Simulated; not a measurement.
**Os²⁺ in [Kr] 4d10 4f14 5s1.5 5p6 5d6 5f0.5: an all-electron calculation**

What are the levels of the osmium ion Os2+, how large are its shells, and how does its energy divide?

Program: a radial shooting solver on a logarithmic mesh, Libxc functionals. Level of theory: Dirac Kohn-Sham, OLYP, spin-unpolarised, spherical densities, point nucleus; open shells fill j = l - 1/2 first. These are calculated values, not measurements, unless marked.

## (1) The atom as given

```
element       : osmium (Z = 76)
charge        : +2
electrons     : 74
configuration : [Kr] 4d10 4f14 5s1.5 5p6 5d6 5f0.5
```

In the logs a row gives level, spin channel, occupation and eigenvalue; Etot, Ekin, Encl (electron-nucleus), Eh (Hartree) and Exc are energies, all in hartree; err is the last residual, it the number of iterations.

## (2) Self-consistent calculation

The run's settings:

```text
Z 76
configuration [Kr] 4d10 4f14 5s1.5 5p6 5d6 5f0.5
relativity Dirac
functional optx,lyp
spin unpolarised
j_filling energy
nucleus point
c 137.035999084
```

Log:

```text
1s1/2   1   2.0000       -2711.63966786
2s1/2   1   2.0000        -472.85775780
2p1/2   1   2.0000        -452.72279435
2p3/2   1   4.0000        -396.45574358
3s1/2   1   2.0000        -110.72068858
3p1/2   1   2.0000        -101.73015199
3p3/2   1   4.0000         -89.45396882
3d3/2   1   4.0000         -74.43786623
3d5/2   1   6.0000         -71.77540810
4s1/2   1   2.0000         -24.04049212
4p1/2   1   2.0000         -20.26962072
4p3/2   1   4.0000         -17.38174412
4d3/2   1   4.0000         -11.20281078
4d5/2   1   6.0000         -10.66695304
4f5/2   1   6.0000          -2.83158757
4f7/2   1   8.0000          -2.72751732
5s1/2   1   1.5000          -4.18349322
5p1/2   1   2.0000          -3.01385568
5p3/2   1   4.0000          -2.55469701
5d3/2   1   4.0000          -1.00813088
5d5/2   1   2.0000          -0.96166599
5f5/2   1   0.5000          -0.20177661
5f7/2   1   0.0000          -0.20160776
Etot -17285.08368695697
Ekin 19626.005872914
Encl -43254.69615141466
Eh 6690.135162586637
Exc -346.5285710429445
err 2.753940291853358e-09
it 17
```

## (3) Shells

From the orbitals of this run (lengths in bohr):

```csv
level,occupation,energy (eV),<r>,outermost maximum (interpolated),90 % within,nodes
1s1/2,2,-73787,0.01773,0.0110,0.0323,0
2s1/2,2,-12867.1,0.07424,0.0636,0.116,1
2p1/2,2,-12319.2,0.06130,0.0471,0.102,0
2p3/2,4,-10788.1,0.06949,0.0542,0.113,0
3s1/2,2,-3012.9,0.1933,0.179,0.284,2
3p1/2,2,-2768.2,0.1834,0.167,0.276,1
3p3/2,4,-2434.2,0.1986,0.182,0.297,1
3d3/2,4,-2025.6,0.1733,0.142,0.270,0
3d5/2,6,-1953.1,0.1780,0.146,0.276,0
4s1/2,2,-654.18,0.4315,0.405,0.620,3
4p1/2,2,-551.56,0.4355,0.404,0.633,2
4p3/2,4,-472.98,0.4690,0.434,0.681,2
4d3/2,4,-304.84,0.4819,0.429,0.721,1
4d5/2,6,-290.26,0.4932,0.439,0.738,1
5s1/2,1.5,-113.84,1.003,0.913,1.44,4
5p1/2,2,-82.011,1.091,0.972,1.58,3
4f5/2,6,-77.051,0.5496,0.402,0.896,0
4f7/2,8,-74.220,0.5576,0.407,0.910,0
5p3/2,4,-69.517,1.187,1.05,1.72,3
5d3/2,4,-27.433,1.598,1.30,2.44,2
5d5/2,2,-26.168,1.648,1.34,2.52,2
5f5/2,0.5,-5.491,5.893,5.13,8.95,1
5f7/2,0,-5.486,5.904,5.14,8.96,1
```

The radial density on a logarithmic grid:

```csv
r (bohr),4πr²ρ (e/bohr)
0.000663,4.740
0.00108,10.01
0.00177,20.55
0.00289,39.04
0.00471,66.69
0.00773,96.69
0.0126,108.7
0.0205,97.70
0.0337,110.0
0.0549,140.0
0.0894,111.1
0.147,129.0
0.239,78.03
0.390,81.22
0.640,39.14
1.04,16.90
1.70,5.867
2.79,0.7144
4.54,0.1083
7.40,0.05674
```

Radial Coulomb (F) and exchange (G) integrals, eV:

```csv
integral,shells,value
F0,"5f5/2, 5f5/2",4.170
F2,"5f5/2, 5f5/2",2.176
F4,"5f5/2, 5f5/2",1.414
F6,"5f5/2, 5f5/2",1.033
F0,"5f5/2, 5d5/2",5.390
F2,"5f5/2, 5d5/2",0.994
F4,"5f5/2, 5d5/2",0.406
G1,"5f5/2, 5d5/2",0.547
G3,"5f5/2, 5d5/2",0.318
G5,"5f5/2, 5d5/2",0.220
```

X-ray form factor f at sin θ/λ (1/Å): 0.05: 73.02, 0.15: 67.80, 0.25: 60.67, 0.4: 50.54, 0.6: 40.31, 1: 26.79, 1.5: 18.05.

## (4) Results

```
                        quantity                   value
                    total energy     -17285.0837 hartree
exchange-correlation share of it                  2.00 %
                            −T/E                  1.1354
          highest occupied level        5f5/2, -5.491 eV
    most extended occupied level  5f5/2, <r> = 5.89 bohr
 radius at density 0.001 e/bohr³               3.73 bohr
    maxima of the radial density                       4
```

5 principal shells are occupied and 4 maxima appear in the radial density; where shells overlap, one shows as a shoulder or not at all. −T/E is 1.135: with relativity the kinetic term as defined here no longer equals −E. This is not the tabulated ground configuration, so its levels and sizes aren't those of the ground state, and no measured value stands beside it.

The run behind this took 0.23 s of wall time on one thread (processor not recorded).
